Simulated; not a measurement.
# FeB3Pt: one candidate of a structure search, part 2 of 2

Aim: relax a trial structure of FeB3Pt and see where it ends.

DFT PBE, scalar-relativistic, plane waves, PAW. The steps go on from the part before.

### 4 Full relaxation

The end of the coarse run is made exact in the group found at a tolerance of 0.06 Å and reduced to its primitive cell.

input.yaml

```yaml
crystal:
  lattice:
    - [4.1206612584, 0.0, 0.0]
    - [-2.0603306292, 3.5685973301, 0.0]
    - [0.0, 0.0, 5.0885596683]
  atoms:
    - { symbol: Fe, position: [0.0, 0.0, 0.5], spin: 3.38 }
    - { symbol: B, position: [0.5, 0.0, 0.0] }
    - { symbol: B, position: [0.0, 0.5, 0.0] }
    - { symbol: B, position: [0.5, 0.5, 0.0] }
    - { symbol: Pt, position: [0.0, 0.0, 0.0] }
basis:
  ecutwfc: 420
kpoints:
  mp_grid: { grid: [12, 12, 8] }
hamiltonian:
  xc: pbe
scf:
  occupations: { method: gaussian, width: 0.1 }
output:
  forces: true
  stress: true
  eigenvalues: true
  populations: true
  write_density: true
  write_potential: true
  elf: true
  volumetric_format: npy
magnetization:
  spin_polarized: true
relax:
  adjacent_minimum: "off"
  f_tol: 0.01
  max_steps: 80
  cell: { stress_tol: 0.05 }
```

Run with:

```
$ dft run input.yaml --threads 1 --pin off --max-ram 2560MiB --backend cpu --events-out ev --progress --plain --runs-dir out
```

What it wrote, shortened:

```text
Warning: RAYON_NUM_THREADS=1 ignored (pool sized by the plan → 1); use --threads N
[...]
Pseudopotentials: kind: paw
Pseudopotential: Fe, paw, valence charge 16, recommended cutoff 420 eV (normal), Fe.paw
Pseudopotential: B, paw, valence charge 3, recommended cutoff 420 eV (normal), B.paw
Pseudopotential: Pt, paw, valence charge 18, recommended cutoff 420 eV (normal), Pt.paw
Functional definition: PBE
[...]
Crystal: 5 atoms, lattice volume = 74.827 Å³
Basis set: ecut = 420 eV, 1445 PW (Γ), exchange–correlation on 60×60×72 points (8 copies of the dense FFT grid, shifted against one another)
Bands: 29, of which v1, the nominal top of the filled ones, is band 22 counted from 1 (21 counted from 0)
Symmetry: 24 space group operations
Space group: P6/mmm (ITA 191), of the structure as read, at distance tolerance 4.2e-5 Å
[...]
--- Relaxed structure (3 steps of the walk, 3 accepted, 1 SCFs on fresh bases) ---
  F+E_penalty+E_count = -17466.54193837 eV   max|allowed force component| = 1.015e-28 eV/Å   (the final SCF, on the basis selected at the relaxed cell)
  cell:  # Å, volume = 74.6923 Å³
    - [4.116737914858119, 0.0, 0.0]
    - [-2.0583689574290593, 3.56519961498971, 0.0]
    - [0.0, 0.0, 5.089073349076706]
  atoms:
    - { symbol: Fe, position: [-1.074633884780458e-36, 7.195458646530643e-36, 0.5] }
    - { symbol: B, position: [0.49999999999999994, 4.9471694753404244e-36, 0.0] }
    - { symbol: B, position: [2.7755575615628914e-17, 0.5, 0.0] }
    - { symbol: B, position: [0.5, 0.5, 0.0] }
    - { symbol: Pt, position: [-2.8030806054468743e-36, -4.0473597075409566e-36, 0.0] }
--- Löwdin populations: 5 sites ---
  site symbol       q [e]    m [muB]
     0     Fe     15.3875     3.1922
     1      B      3.3619    -0.0641
     2      B      3.3619    -0.0641
     3      B      3.3619    -0.0641
     4     Pt     17.1897     0.0054
  spilling = 0.007838 (of n_electrons = 43.000000)
```

Wall time 51 s (1 thread of Intel Xeon 6975P-C (Granite Rapids), shared host); peak memory 0.63 GiB.

Step by step:

```csv
step,energy from step 1 (eV/cell),largest force component (eV/Å),pressure (GPa),volume (Å³)
1,0.0000,0.0000,-0.34,74.83
2,-0.0003,0.0000,-0.05,74.71
3,-0.0003,0.0000,0.00,74.69
4,-0.0002,0.0000,0.00,74.69
```

Step 1 is the start. Step 4 repeats the geometry before it on a plane-wave basis chosen anew for that cell, so its energy need not be comparable with the rows above.

|  | before | after | change |
| --- | --- | --- | --- |
| a (Å) | 4.121 | 4.117 | -0.1 % |
| b (Å) | 4.121 | 4.117 | -0.1 % |
| c (Å) | 5.089 | 5.089 | 0.0 % |
| volume (Å³/atom) | 14.97 | 14.94 | -0.2 % |
| shortest distance (Å) | 2.060 | 2.058 | -0.1 % |
| space group (0.01 Å) | P6/mmm | P6/mmm | same |

Forces and stress were held to the start's 24 operations: a distortion of lower symmetry was not tested.

Site by site:

```
atom  moment in the atom's sphere (μB)  Löwdin electrons
 Fe1                              3.06             15.39
  B2                             -0.02              3.36
  B3                             -0.02              3.36
  B4                             -0.02              3.36
 Pt5                             -0.01             17.19
```

The Löwdin counts miss 0.34 of the 43 electrons, which the atomic orbitals do not span, so they are no charges.

Density in a lattice plane of the grid's cell (edges 4.12 and 5.09 Å, at 0.000 of the third edge), which holds Fe and B and Pt.

Ten even steps from '0' (0.04 e/Å³) to '9' (35.91 e/Å³):
```
22110000000000000112
11100000000000000011
00000000000000000000
00000000000000000000
00000000000000000000
00000000000000000000
00000000000000000000
21000000000000000001
64200000000000000024
97310000000000000137
64200000000000000024
21000000000000000001
00000000000000000000
00000000000000000000
00000000000000000000
00000000000000000000
00000000000000000000
11100000000000000011
22110000000000000112
33210000000000000123
```
Columns run along the first of these edges and rows up along the second, over one cell in 20 and 20 even steps from the bottom left corner. Atoms in the plane (fractional): Fe at (1.00, 0.50), B at (0.50, 0.00), Pt at (1.00, 0.00).

ELF in the same plane.

Ten even steps from '0' (0.00) to '9' (0.89):
```
77764467510157644677
66653467632367643566
55443456654566543445
44333445444445443334
33333333332333333333
22222222111112222222
43211111111111111123
76421111111111111246
98642122111112212468
99753222211122223579
98642122111112212468
76421111111111111246
43211111111111111123
22222222111112222222
33333333332333333333
44333445444445443334
55443456654566543445
66653467632367643566
77764467510157644677
77764467400047644677
```
Columns run along the first of these edges and rows up along the second, over one cell in 20 and 20 even steps from the bottom left corner. Atoms in the plane (fractional): Fe at (1.00, 0.50), B at (0.50, 0.00), Pt at (1.00, 0.00).

Both are smooth fields of the valence electrons: close to the nuclei they are not physical.

Spin density (up less down) in a lattice plane of the grid's cell (edges 4.12 and 5.09 Å, at 0.000 of the third edge), which holds Fe and B and Pt.

Ten even steps from '0' (-0.02 e/Å³) to '9' (7.66 e/Å³):
```
00000000000000000000
00000000000000000000
00000000000000000000
00000000000000000000
00000000000000000000
00000000000000000000
00000000000000000000
11100000000000000011
54200000000000000024
97200000000000000027
54200000000000000024
11100000000000000011
00000000000000000000
00000000000000000000
00000000000000000000
00000000000000000000
00000000000000000000
00000000000000000000
00000000000000000000
00000000000000000000
```
Columns run along the first of these edges and rows up along the second, over one cell in 20 and 20 even steps from the bottom left corner. Atoms in the plane (fractional): Fe at (1.00, 0.50), B at (0.50, 0.00), Pt at (1.00, 0.00).

The highest ELF values outside the cores: 0.73 on the B–B line, 0.8 Å from B; 0.73 on the B–Pt line, 0.7 Å from B.

### 5 What came out

What follows sums up all 2 parts. Changes of volume or cell count from the first structure of part 1.

```
                              quantity                                                                       value
symmetry at the end (tolerance 0.05 Å)                                                space group P6/mmm (No. 191)
                     conventional cell  a = 4.117 Å, b = 4.117 Å, c = 5.089 Å, α = 90.00°, β = 90.00°, γ = 120.00°
                                volume                                                               14.94 Å³/atom
              energy over the elements                                                               +0.94 eV/atom
                       gap on the mesh                                                                none (metal)
                          total moment                                                                2.95 μB/cell
```

**Reading.** The space group P6/mmm (No. 191) is kept, and the volume per atom grows by 47.6 % from the first guess. The formation energy is positive, so the separate elements lie lower. No finished test with a distortion of lower symmetry is shown, so the end may be a saddle point. The runs treat Pt without spin-orbit coupling. Other magnetic orders were not searched.
